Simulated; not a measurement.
This script drives the program's Python interface.

`ip_ch4clfosi.py`
```python
import dft as az
from ase import Atoms

BASIS_SET = 'def2-SVPD'
LEVEL = 'mp2'


def single_point(molecule, charge=0, unpaired=0):
    calc = molecule.calculation().basis(gaussian=BASIS_SET).correlation(LEVEL)
    if charge:
        calc = calc.charge(charge)
    if unpaired:
        calc = calc.spin('collinear', total=unpaired)
    return calc.run(threads=1).report['free_energy_ev']

atoms = Atoms(['O', 'Si', 'C', 'F', 'Cl', 'H', 'H', 'H', 'H'], positions=[
    [-1.3852, -0.4642, -1.1987],
    [0.0312, -0.6446, -0.4505],
    [0.2945, 0.4451, 1.0064],
    [1.6694, 0.281, 1.4826],
    [0.1216, 2.141, 0.5353],
    [-1.5259, 0.4237, -1.7125],
    [1.0947, -0.4199, -1.4902],
    [0.1494, -2.0572, -0.0711],
    [-0.361, 0.2487, 1.8815],
])
molecule = az.Crystal.molecule_from_ase(atoms)

parent = single_point(molecule, 0, 0)
cation = single_point(molecule, 1, 1)
print(f'E(N)   = {parent:.5f} eV')
print(f'E(N-1) = {cation:.5f} eV  (1 unpaired)')
print(f'vertical ionisation energy {cation - parent:.3f} eV')
anion = single_point(molecule, -1, 1)
print(f'E(N+1) = {anion:.5f} eV  (1 unpaired)')
print(f'vertical electron affinity {parent - anion:.3f} eV' + ('' if anion < parent else ' (unbound in this basis)'))
print(f'fundamental gap IP - EA = {cation + anion - 2 * parent:.3f} eV')
```

It is started by `python ip_ch4clfosi.py`. Estimate its wall time and peak memory on 1 thread of Arm Neoverse V1 (shared host).

It took about 89 s, with a peak of 0.64 GiB, for 3 runs of the engine.

```console
$ python ip_ch4clfosi.py
E(N)   = -26213.96800 eV
E(N-1) = -26202.38097 eV  (1 unpaired)
vertical ionisation energy 11.587 eV
E(N+1) = -26212.70618 eV  (1 unpaired)
vertical electron affinity -1.262 eV (unbound in this basis)
fundamental gap IP - EA = 12.849 eV
```

At this unrelaxed geometry removing an electron costs 11.59 eV and an added one is unbound in this basis (by 1.26 eV).

What to keep in mind:
- Total energies depend on the basis set; only differences at equal settings carry meaning.
- The geometry is a force-field or estimated start, not a minimum of this method, and the basis set is short of its limit. All parts are taken at fixed geometry, without zero-point energy. At an unrelaxed start these energies can be a whole eV from those at the minimum, and a small affinity can change sign.
- A negative electron affinity means that the anion is unbound here; its size hangs on the basis and tends to about zero as the basis grows, and so does its part in any gap built on it.

(Lines on the test bed's own set-up are left out of the output.)
